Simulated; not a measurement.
**KBr: a trial structure relaxed**

Aim: relax a trial structure of KBr and see where it ends.

Program: an electronic-structure code. Level of theory: DFT PBE, scalar-relativistic, plane waves, PAW. These are calculated values, not measurements.

## Step 1: Starting point

The structure is hexagonal, space group P6/mmm (No. 191). Conventional cell: a = 3.845 Å, b = 3.845 Å, c = 6.043 Å, α = 90.00°, β = 90.00°, γ = 120.00°. K (site symmetry 6/mmm) is surrounded by 2 Br at 3.02 Å. Around Br (site symmetry 6/mmm) lie 2 K at 3.02 Å.

Coordinates:

```cif
data_structure
_symmetry_space_group_name_H-M 'P6/mmm'
_symmetry_Int_Tables_number 191
_cell_length_a 3.8449
_cell_length_b 3.8449
_cell_length_c 6.0432
_cell_angle_alpha 90.000
_cell_angle_beta 90.000
_cell_angle_gamma 120.000
_cell_volume 77.37
loop_
_atom_site_label
_atom_site_type_symbol
_atom_site_symmetry_multiplicity
_atom_site_Wyckoff_symbol
_atom_site_fract_x
_atom_site_fract_y
_atom_site_fract_z
_atom_site_occupancy
K1 K 1 a 0.00000 0.00000 0.00000 1
Br1 Br 1 b 0.00000 0.00000 0.50000 1
```

Recipe of the guess: random cell by space group and Wyckoff sites (P6/mmm, No. 191). Its size is a rough estimate.

## Step 2: Probe: one point on a coarse mesh

Input file input.yaml:

```yaml
crystal:
  lattice:
    - [3.84487843, 0.0, 0.0]
    - [-1.92243922, 3.3297624, 0.0]
    - [0.0, 0.0, 6.04323821]
  atoms:
    - { symbol: K, position: [0.0, 0.0, 0.0] }
    - { symbol: Br, position: [0.0, 0.0, 0.5] }
basis:
  ecutwfc: 420
kpoints:
  mp_grid: { grid: [6, 6, 4] }
hamiltonian:
  xc: pbe
scf:
  occupations: { method: gaussian, width: 0.1 }
  lower_state_search: "off"
output:
  forces: true
  stress: true
  eigenvalues: true
```

Started as:

```bash
$ dft run input.yaml --threads 1 --pin off --max-ram 2560MiB --backend cpu --events-out ev --progress --plain --runs-dir out
```

Standard output, cut to the lines that bear on the results:

```text
Warning: RAYON_NUM_THREADS=1 ignored (pool sized by the plan → 1); use --threads N
[...]
Pseudopotentials: kind: paw
Pseudopotential: K, paw, valence charge 9, recommended cutoff 420 eV (normal), K.paw
Pseudopotential: Br, paw, valence charge 7, recommended cutoff 420 eV (normal), Br.paw
Functional definition: PBE
[...]
Crystal: 2 atoms, lattice volume = 77.369 Å³
Basis set: ecut = 420 eV, 1497 PW (Γ), exchange–correlation on 54×54×90 points (8 copies of the dense FFT grid, shifted against one another)
Bands: 12, of which v1, the nominal top of the filled ones, is band 8 counted from 1 (7 counted from 0)
Symmetry: 24 space group operations
Space group: P6/mmm (ITA 191), of the structure as read, at distance tolerance 4.3e-5 Å
[...]
SCF converged after 7 iterations
Free energy (F): -4322.677286 eV
[...]
E sigma→0 (E₀):  -4322.676477 eV
Entropy (-TS):   -0.001619 eV (-0.809 meV/atom)
Fermi energy:    3.038981 eV
[...]
--- Forces (eV/Å), atoms counted from 1 ---
  atom   1  K      0.00000000     0.00000000     0.00000000
  atom   2  Br    -0.00000000     0.00000000     0.00000000
[...]
--- Stress (GPa, compression-positive) ---
        5.341807      -0.000000       0.000000
       -0.000000       5.341807       0.000000
        0.000000       0.000000      -5.446882
  P = ⅓ Tr σ = 1.7456 GPa (17.456 kbar)
--- Band table (eV; the first three rows and the last of 21) ---
  k-point 0: bands = ["-28.7497", "-12.1996", "-12.1996", "-12.0503", "-10.4895", "0.8178", "2.9663", "2.9663", "2.9919", "8.2636", "8.2636", "8.6360"]
[...]
```

It took 1.5 s on 1 thread of Arm Neoverse V1, shared host; peak memory 0.29 GiB.

A cheap, loose relaxation comes first.

## Step 3: A loose first relaxation

Changes to input.yaml since step 2:

```diff
@@ -21 +21,6 @@
   eigenvalues: true
+relax:
+  adjacent_minimum: "off"
+  f_tol: 0.04
+  max_steps: 70
+  cell: { stress_tol: 0.4 }
```

Started as:

```bash
$ dft run input.yaml --threads 1 --pin off --max-ram 2560MiB --backend cpu --events-out ev --progress --plain --runs-dir out
```

Standard output:

```text
Warning: RAYON_NUM_THREADS=1 ignored (pool sized by the plan → 1); use --threads N
Engine: dft, aarch64-unknown-linux-gnu
[... 4 set-up lines as earlier in the session ...]
  parameter kappa = 0.804
  parameter beta = 0.06672455060314922
  exchange = pbe_x(kappa = kappa, mu = beta*pi^2/3)
  correlation = pbe_c(beta = beta)
Crystal: 2 atoms, lattice volume = 77.369 Å³
Basis set: ecut = 420 eV, 1497 PW (Γ), exchange–correlation on 54×54×90 points (8 copies of the dense FFT grid, shifted against one another)
Bands: 12, of which v1, the nominal top of the filled ones, is band 8 counted from 1 (7 counted from 0)
[... 2 set-up lines as earlier in the session ...]
k-points: 21 of 144
Non-local potential: K, projectors of the file, l = 0: 3, l = 1: 2, l = 2: 2
Non-local potential: Br, projectors of the file, l = 0: 2, l = 1: 2, l = 2: 2
PAW form: soft (Blöchl's): semilocal exchange-correlation on the pseudo side does not see the compensation charge
PAW one-centre angular grid: K, 110 points (default); XC on 64 Gauss nodes
PAW one-centre angular grid: Br, 110 points (default); XC on 64 Gauss nodes
Initial density: superposition of atomic densities (neutral atoms: chi_scale 0, normalization atom), corrected by the library's trained network
Initial wavefunctions: pseudopotential atomic-orbital guess
Functional: x = pbe(κ = 0.804, μ = 0.2195149727645171), c = pbe(β = 0.06672455060314922)
SCF iter   1: F=—  HF=-4322.676493 eV  |F-HF|=—  |Δ(HF+E_count)|=         —  Δρ=1.45e-3  dr2=1.28e-3  ethr=1.77e-3  ⟨swp⟩=8.1  Hψ=1825  notcnv=0
preconditioner: auto → none  [insulator: Δε(μ)=0.426 eV  Ē_g=13.183 eV  σ=0.100 eV  W_gap=0.81  n_scr=10 (ndim 8)  ℏωp=15.8 eV  f_vac=0.114  D(μ)=0.33/eV (n_scr^D=0)  ε∞_Penn≈2.4]
SCF iter   2: F=—  HF=-4322.677095 eV  |F-HF|=—  |Δ(HF+E_count)|=   6.02e-4  Δρ=8.04e-4  dr2=4.39e-4  ethr=7.97e-6  ⟨swp⟩=2.2  Hψ=575  notcnv=0
SCF iter   3: F=—  HF=-4322.677490 eV  |F-HF|=—  |Δ(HF+E_count)|=   3.95e-4  Δρ=5.50e-4  dr2=6.40e-4  ethr=2.75e-6  ⟨swp⟩=2.0  Hψ=337  notcnv=0
SCF iter   4: F=—  HF=-4322.677305 eV  |F-HF|=—  |Δ(HF+E_count)|=   1.85e-4  Δρ=1.12e-4  dr2=1.38e-5  ethr=2.75e-6  ⟨swp⟩=2.1  Hψ=319  notcnv=0
SCF iter   5: F=—  HF=-4322.677285 eV  |F-HF|=—  |Δ(HF+E_count)|=   1.96e-5  Δρ=3.45e-5  dr2=2.21e-6  ethr=8.63e-8  ⟨swp⟩=2.0  Hψ=337  notcnv=0
SCF iter   6: F=—  HF=-4322.677286 eV  |F-HF|=—  |Δ(HF+E_count)|=   7.28e-7  Δρ=1.13e-5  dr2=1.83e-7  ethr=1.38e-8  ⟨swp⟩=2.0  Hψ=316  notcnv=0
SCF iter   7: F=-4322.677286 eV  HF=-4322.677286 eV  |F-HF|=1.32e-8  |Δ(HF+E_count)|=   5.93e-8  Δρ=3.76e-6  dr2=2.46e-8  ethr=6.25e-10  ⟨swp⟩=6.0  Hψ=1193  notcnv=0
SCF 1 converged in 7 iterations: F = -4322.677286 eV  dr2 = 2.46e-8
relax step   1: F+E_penalty+E_count = -4322.67728620 eV  Δ(F+E_penalty+E_count) = +0.000e0 eV  max|allowed force component| = 0.000e0 eV/Å  Δτ_max = 0.0000 Å  P = +1.746 GPa  Ω = 77.369 Å³  (7 SCF iters, dr2 threshold 1.00e-7 eV, accepted)
Crystal: 2 atoms, lattice volume = 82.739 Å³
Basis set: ecut = 420 eV, 1627 PW (Γ), exchange–correlation on 54×54×90 points (8 copies of the dense FFT grid, shifted against one another)
Initial density: handed on by an earlier stage of this run
Initial wavefunctions: those handed on with the density
iter 1 solved again at ethr=1.09e-4 eV; its pass at ethr=3.10e-3 eV (dr2=1.75e-2 eV) is discarded
SCF iter   1: F=—  HF=-4322.949378 eV  |F-HF|=—  |Δ(HF+E_count)|=         —  Δρ=2.88e-3  dr2=1.78e-2  ethr=1.09e-4  ⟨swp⟩=1.0  Hψ=2190  notcnv=0
preconditioner: auto → none  [insulator: Δε(μ)=1.076 eV  Ē_g=13.451 eV  σ=0.100 eV  W_gap=1.00  n_scr=8 (ndim 8)  ℏωp=15.3 eV  f_vac=0.154  D(μ)=0.00/eV (n_scr^D=0)  ε∞_Penn≈2.3]
SCF iter   2: F=—  HF=-4322.943409 eV  |F-HF|=—  |Δ(HF+E_count)|=   5.97e-3  Δρ=1.22e-3  dr2=1.01e-3  ethr=1.09e-4  ⟨swp⟩=2.0  Hψ=374  notcnv=0
SCF iter   3: F=—  HF=-4322.943209 eV  |F-HF|=—  |Δ(HF+E_count)|=   1.99e-4  Δρ=4.58e-4  dr2=1.37e-4  ethr=6.33e-6  ⟨swp⟩=2.0  Hψ=332  notcnv=0
SCF iter   4: F=—  HF=-4322.943206 eV  |F-HF|=—  |Δ(HF+E_count)|=   3.08e-6  Δρ=9.89e-5  dr2=4.48e-6  ethr=8.53e-7  ⟨swp⟩=2.9  Hψ=431  notcnv=0
SCF iter   5: F=-4322.943211 eV  HF=-4322.943211 eV  |F-HF|=2.47e-7  |Δ(HF+E_count)|=   4.52e-6  Δρ=1.53e-5  dr2=1.17e-7  ethr=1.25e-9  ⟨swp⟩=6.0  Hψ=1567  notcnv=0
SCF 2 converged in 5 iterations: F = -4322.943211 eV  dr2 = 1.17e-7
relax step   2: F+E_penalty+E_count = -4322.94321114 eV  Δ(F+E_penalty+E_count) = -2.659e-1 eV  max|allowed force component| = 1.456e-29 eV/Å  Δτ_max = 0.0000 Å  P = +1.944 GPa  Ω = 82.739 Å³  energy of the carried Pulay correction = -1.352e-4 eV  (5 SCF iters, dr2 threshold 2.00e-7 eV, accepted)
Crystal: 2 atoms, lattice volume = 89.588 Å³
Basis set: ecut = 420 eV, 1693 PW (Γ), exchange–correlation on 54×54×90 points (8 copies of the dense FFT grid, shifted against one another)
iter 1 solved again at ethr=5.68e-5 eV; its pass at ethr=3.10e-3 eV (dr2=9.09e-3 eV) is discarded
SCF iter   1: F=—  HF=-4323.102647 eV  |F-HF|=—  |Δ(HF+E_count)|=         —  Δρ=2.12e-3  dr2=9.19e-3  ethr=5.68e-5  ⟨swp⟩=1.3  Hψ=2176  notcnv=0
preconditioner: auto → Resta (q_TF=auto, 2.047 Å⁻¹)  ε∞=2.2  [insulator: Δε(μ)=1.569 eV  Ē_g=13.480 eV  σ=0.100 eV  W_gap=1.00  n_scr=20 (ndim 8)  ℏωp=14.7 eV  f_vac=0.203  D(μ)=0.00/eV (n_scr^D=0)  ε∞_Penn≈2.2]
SCF iter   2: F=—  HF=-4323.099619 eV  |F-HF|=—  |Δ(HF+E_count)|=   3.03e-3  Δρ=9.24e-4  dr2=1.26e-3  ethr=5.68e-5  ⟨swp⟩=2.3  Hψ=331  notcnv=0
SCF iter   3: F=—  HF=-4323.099397 eV  |F-HF|=—  |Δ(HF+E_count)|=   2.21e-4  Δρ=2.93e-4  dr2=1.08e-4  ethr=7.86e-6  ⟨swp⟩=2.3  Hψ=305  notcnv=0
SCF iter   4: F=—  HF=-4323.099411 eV  |F-HF|=—  |Δ(HF+E_count)|=   1.34e-5  Δρ=4.84e-5  dr2=2.06e-6  ethr=6.73e-7  ⟨swp⟩=2.4  Hψ=400  notcnv=0
SCF iter   5: F=-4323.099413 eV  HF=-4323.099413 eV  |F-HF|=1.03e-7  |Δ(HF+E_count)|=   2.41e-6  Δρ=9.20e-6  dr2=8.71e-8  ethr=1.25e-9  ⟨swp⟩=8.0  Hψ=1507  notcnv=0
SCF 3 converged in 5 iterations: F = -4323.099413 eV  dr2 = 8.71e-8
relax step   3: F+E_penalty+E_count = -4323.09941320 eV  Δ(F+E_penalty+E_count) = -1.562e-1 eV  max|allowed force component| = 4.930e-32 eV/Å  Δτ_max = 0.0000 Å  P = +1.828 GPa  Ω = 89.588 Å³  energy of the carried Pulay correction = -2.991e-4 eV  (5 SCF iters, dr2 threshold 2.00e-7 eV, accepted)
[... from here on, the SCF cycles and remarks between the steps are left out ...]
relax step   4: F+E_penalty+E_count = -4323.21014340 eV  Δ(F+E_penalty+E_count) = -1.107e-1 eV  max|allowed force component| = 6.615e-30 eV/Å  Δτ_max = 0.0000 Å  P = +1.269 GPa  Ω = 98.126 Å³  energy of the carried Pulay correction = -4.887e-4 eV  (5 SCF iters, dr2 threshold 2.00e-7 eV, accepted)
relax step   5: F+E_penalty+E_count = -4323.28640614 eV  Δ(F+E_penalty+E_count) = -7.626e-2 eV  max|allowed force component| = 1.027e-32 eV/Å  Δτ_max = 0.0000 Å  P = +0.729 GPa  Ω = 107.211 Å³  energy of the carried Pulay correction = -6.711e-4 eV  (5 SCF iters, dr2 threshold 2.00e-7 eV, accepted)
relax step   6: F+E_penalty+E_count = -4323.32447078 eV  Δ(F+E_penalty+E_count) = -3.806e-2 eV  max|allowed force component| = 2.794e-31 eV/Å  Δτ_max = 0.0000 Å  P = +0.180 GPa  Ω = 116.606 Å³  energy of the carried Pulay correction = -8.412e-4 eV  (5 SCF iters, dr2 threshold 2.00e-7 eV, accepted)
relax step   7: F+E_penalty+E_count = -4323.32713242 eV  Δ(F+E_penalty+E_count) = -2.662e-3 eV  max|allowed force component| = 4.725e-32 eV/Å  Δτ_max = 0.0000 Å  P = -0.045 GPa  Ω = 120.335 Å³  energy of the carried Pulay correction = -9.040e-4 eV  (6 SCF iters, accepted)
relax step   8: F+E_penalty+E_count = -4323.39478158 eV  Δ(F+E_penalty+E_count) = -6.765e-2 eV  max|allowed force component| = 8.217e-33 eV/Å  Δτ_max = 0.0000 Å  P = +0.670 GPa  Ω = 120.335 Å³  stress off target by 9.63e-1 GPa  SCF on the basis re-selected at this cell (its energy is not comparable with the rows above)  (6 SCF iters)
relax step   9: F+E_penalty+E_count = -4323.44485563 eV  Δ(F+E_penalty+E_count) = -5.007e-2 eV  max|allowed force component| = 3.305e-30 eV/Å  Δτ_max = 0.0000 Å  P = +0.521 GPa  Ω = 130.208 Å³  energy of the carried Pulay correction = -2.059e-4 eV  (5 SCF iters, dr2 threshold 2.00e-7 eV, accepted)
relax step  10: F+E_penalty+E_count = -4323.48493436 eV  Δ(F+E_penalty+E_count) = -4.008e-2 eV  max|allowed force component| = 5.136e-34 eV/Å  Δτ_max = 0.0000 Å  P = +0.381 GPa  Ω = 140.623 Å³  energy of the carried Pulay correction = -4.930e-4 eV  (5 SCF iters, dr2 threshold 2.00e-7 eV, accepted)
relax step  11: F+E_penalty+E_count = -4323.51682361 eV  Δ(F+E_penalty+E_count) = -3.189e-2 eV  max|allowed force component| = 9.785e-31 eV/Å  Δτ_max = 0.0000 Å  P = +0.291 GPa  Ω = 151.400 Å³  energy of the carried Pulay correction = -8.580e-4 eV  (5 SCF iters, dr2 threshold 2.00e-7 eV, accepted)
relax step  12: F+E_penalty+E_count = -4323.53847733 eV  Δ(F+E_penalty+E_count) = -2.165e-2 eV  max|allowed force component| = 8.628e-32 eV/Å  Δτ_max = 0.0000 Å  P = +0.160 GPa  Ω = 162.561 Å³  energy of the carried Pulay correction = -1.210e-3 eV  (5 SCF iters, dr2 threshold 2.00e-7 eV, accepted)
relax step  13: F+E_penalty+E_count = -4323.54827086 eV  Δ(F+E_penalty+E_count) = -9.794e-3 eV  max|allowed force component| = 9.140e-31 eV/Å  Δτ_max = 0.0000 Å  P = +0.019 GPa  Ω = 173.924 Å³  energy of the carried Pulay correction = -1.529e-3 eV  (6 SCF iters, accepted)
Basis set: ecut = 420 eV, 3427 PW (Γ), exchange–correlation on 80×80×80 points (8 copies of the dense FFT grid, shifted against one another)
iter 1 solved again at ethr=4.80e-7 eV; its pass at ethr=3.10e-3 eV (dr2=7.67e-5 eV) is discarded
SCF iter   1: F=—  HF=-4323.565697 eV  |F-HF|=—  |Δ(HF+E_count)|=         —  Δρ=4.17e-4  dr2=5.28e-5  ethr=4.80e-7  ⟨swp⟩=3.1  Hψ=2538  notcnv=0
preconditioner: auto → Resta (q_TF=auto, 1.833 Å⁻¹)  ε∞=1.6  [insulator: Δε(μ)=3.113 eV  Ē_g=13.196 eV  σ=0.100 eV  W_gap=1.00  n_scr=20 (ndim 8)  ℏωp=10.5 eV  f_vac=0.518  D(μ)=0.00/eV (n_scr^D=0)  ε∞_Penn≈1.6]
SCF iter   2: F=—  HF=-4323.565641 eV  |F-HF|=—  |Δ(HF+E_count)|=   5.66e-5  Δρ=2.02e-4  dr2=1.03e-5  ethr=3.30e-7  ⟨swp⟩=2.6  Hψ=396  notcnv=0
SCF iter   3: F=—  HF=-4323.565658 eV  |F-HF|=—  |Δ(HF+E_count)|=   1.76e-5  Δρ=2.66e-5  dr2=1.87e-7  ethr=6.43e-8  ⟨swp⟩=2.0  Hψ=420  notcnv=0
SCF iter   4: F=—  HF=-4323.565661 eV  |F-HF|=—  |Δ(HF+E_count)|=   2.82e-6  Δρ=1.95e-6  dr2=4.83e-9  ethr=1.17e-9  ⟨swp⟩=2.0  Hψ=340  notcnv=0
SCF iter   5: F=-4323.565661 eV  HF=-4323.565661 eV  |F-HF|=2.09e-10  |Δ(HF+E_count)|=  7.55e-10  Δρ=5.96e-7  dr2=2.62e-10  ethr=8.00e-12  ⟨swp⟩=6.6  Hψ=1260  notcnv=0
SCF 14 converged in 5 iterations: F = -4323.565661 eV  dr2 = 2.62e-10
relax step  14: F+E_penalty+E_count = -4323.56566092 eV  Δ(F+E_penalty+E_count) = -1.739e-2 eV  max|allowed force component| = 9.573e-31 eV/Å  Δτ_max = 0.0000 Å  P = +0.183 GPa  Ω = 173.924 Å³  stress off target by 2.71e-1 GPa  SCF on the basis re-selected at this cell (its energy is not comparable with the rows above)  (5 SCF iters)
basis re-selected at this cell: Δ(F+E_penalty+E_count) = -1.739e-2 eV, ΔP = +0.164 GPa vs the last step (what re-selecting the basis moved, of the pressure what is left beyond the Pulay correction that the steps carried, after the strain that the cell walked since its last selection, with what the two solves' SCF thresholds leave and, on support functions, any second-order correction that the steps lacked; it is no measure of the basis error at this ecutwfc). The dense FFT grid was sized anew with the basis: this SCF ran on 40×40×40 points, the steps before it on 36×36×40, so part of this shift can come from that change (see relax.cell in the input reference). This SCF's stress stands 2.71e-1 GPa from its target on what of the cell is left free (relax.cell.stress_tol is 4.00e-1 GPa) and its largest allowed force component is 9.57e-31 eV/Å (relax.f_tol is 4.00e-2 eV/Å): within both
SCF converged after 5 iterations
Free energy (F): -4323.565661 eV
Harris-Foulkes:  -4323.565661 eV  (|F-HF|=2.09e-10)
Internal energy: -4323.565661 eV  (E = F + TS)
E sigma→0 (E₀):  -4323.565661 eV
Fermi energy:    -0.914004 eV
--- Per-component energies (eV) ---
  E_band       = -200.226268
  E_kinetic    = 387.669776
  E_local      = -1312.631424  (includes V_loc(G=0)·N_el)
  E_nonlocal   = 82.807699
  E_hartree    = 475.560361
  E_xc         = -400.008643
  E_vxc        = -268.818700  (∫ρ·V_xc dr)
  E_paw        = -3028.390856  (= ΣΔE_a)
  E_vpaw       = -40.374191  (= ΣTr[D̂ρ^β])
  E_aug_tail   = -0.000004  (compensation charges beyond the density's cutoff)
  E_ewald      = -528.572572
  E_smearing   = -0.000000  (= −TS)
  E_closure    = -0.000000  (closes the sum)
  Σ components = -4323.565661   (vs F -4323.565661, Δ=0.00e0)
--- Forces (eV/Å), atoms counted from 1 ---
  atom   1  K     -0.00000000     0.00000000     0.00000000
  atom   2  Br     0.00000000     0.00000000     0.00000000
  max |Σ_I F_I| component: 1.61e-30 eV/Å
--- Stress (GPa, compression-positive) ---
        0.270570      -0.000000       0.000000
        0.000000       0.270570       0.000000
        0.000000       0.000000       0.007412
  P = ⅓ Tr σ = 0.1829 GPa (1.829 kbar)
--- Band table (eV; the first three rows and the last of 21) ---
  k-point 0: bands = ["-31.7276", "-15.2854", "-15.2854", "-15.1376", "-14.4958", "-2.7551", "-2.4723", "-2.4723", "0.6419", "4.3488", "4.3488", "4.9506"]
  k-point 1: bands = ["-31.7275", "-15.3475", "-15.2850", "-15.2850", "-14.2299", "-3.0936", "-2.4982", "-2.4982", "0.9566", "3.5835", "4.4757", "4.4757"]
  k-point 2: bands = ["-31.7274", "-15.4859", "-15.2846", "-15.2846", "-14.0338", "-3.3956", "-2.5235", "-2.5235", "1.3936", "2.7145", "4.6355", "4.6355"]
  k-point 20: bands = ["-31.7273", "-15.4838", "-15.2873", "-15.2873", "-14.0307", "-3.3437", "-2.6576", "-2.6576", "2.8983", "2.8983", "3.6285", "4.6687"]
--- Relaxed structure (12 steps of the walk, 12 accepted, 2 SCFs on fresh bases) ---
  F+E_penalty+E_count = -4323.56566092 eV   max|allowed force component| = 9.573e-31 eV/Å   (the final SCF, on the basis selected at the relaxed cell)
  cell:  # Å, volume = 173.9243 Å³
    - [5.7967577837480775, 4.352230641688115e-9, 0.0]
    - [-2.898378895643181, 5.0201394981349, 0.0]
    - [0.0, 0.0, 5.976670600399626]
  atoms:
    - { symbol: K, position: [-2.4552674174758003e-47, -8.767106502492634e-48, 0.0] }
    - { symbol: Br, position: [2.4552674174758003e-47, 8.767106502492634e-48, 0.5] }
```

Wall time 27 s (1 thread of Arm Neoverse V1, shared host); peak memory 0.38 GiB.

Relaxation path:

```csv
step,E - E(step 1) (eV/cell),largest force component (eV/Å),pressure (GPa),volume (Å³)
1,0.0000,0.0000,1.75,77.37
2,-0.2659,0.0000,1.94,82.74
3,-0.4221,0.0000,1.83,89.59
4,-0.5329,0.0000,1.27,98.13
5,-0.6091,0.0000,0.73,107.21
6,-0.6472,0.0000,0.18,116.61
7,-0.6498,0.0000,-0.04,120.34
8,-0.7175,0.0000,0.67,120.34
9,-0.7676,0.0000,0.52,130.21
10,-0.8076,0.0000,0.38,140.62
11,-0.8395,0.0000,0.29,151.40
12,-0.8612,0.0000,0.16,162.56
13,-0.8710,0.0000,0.02,173.92
14,-0.8884,0.0000,0.18,173.92
```

Step 1 is the start. Steps 8, 14 each repeat the geometry before them on a plane-wave basis chosen anew, so the energy can jump there without any move.

|  | before | after | change |
| --- | --- | --- | --- |
| a (Å) | 3.845 | 5.797 | +50.8 % |
| b (Å) | 3.845 | 5.797 | +50.8 % |
| c (Å) | 6.043 | 5.977 | -1.1 % |
| volume (Å³/atom) | 38.68 | 86.96 | +124.8 % |
| shortest distance (Å) | 3.022 | 2.988 | -1.1 % |
| space group (0.01 Å) | P6/mmm | P6/mmm | same |

The run keeps the 24 symmetry operations of the start, so it could not have lowered the symmetry.

(Continued in part 2 of 3.)
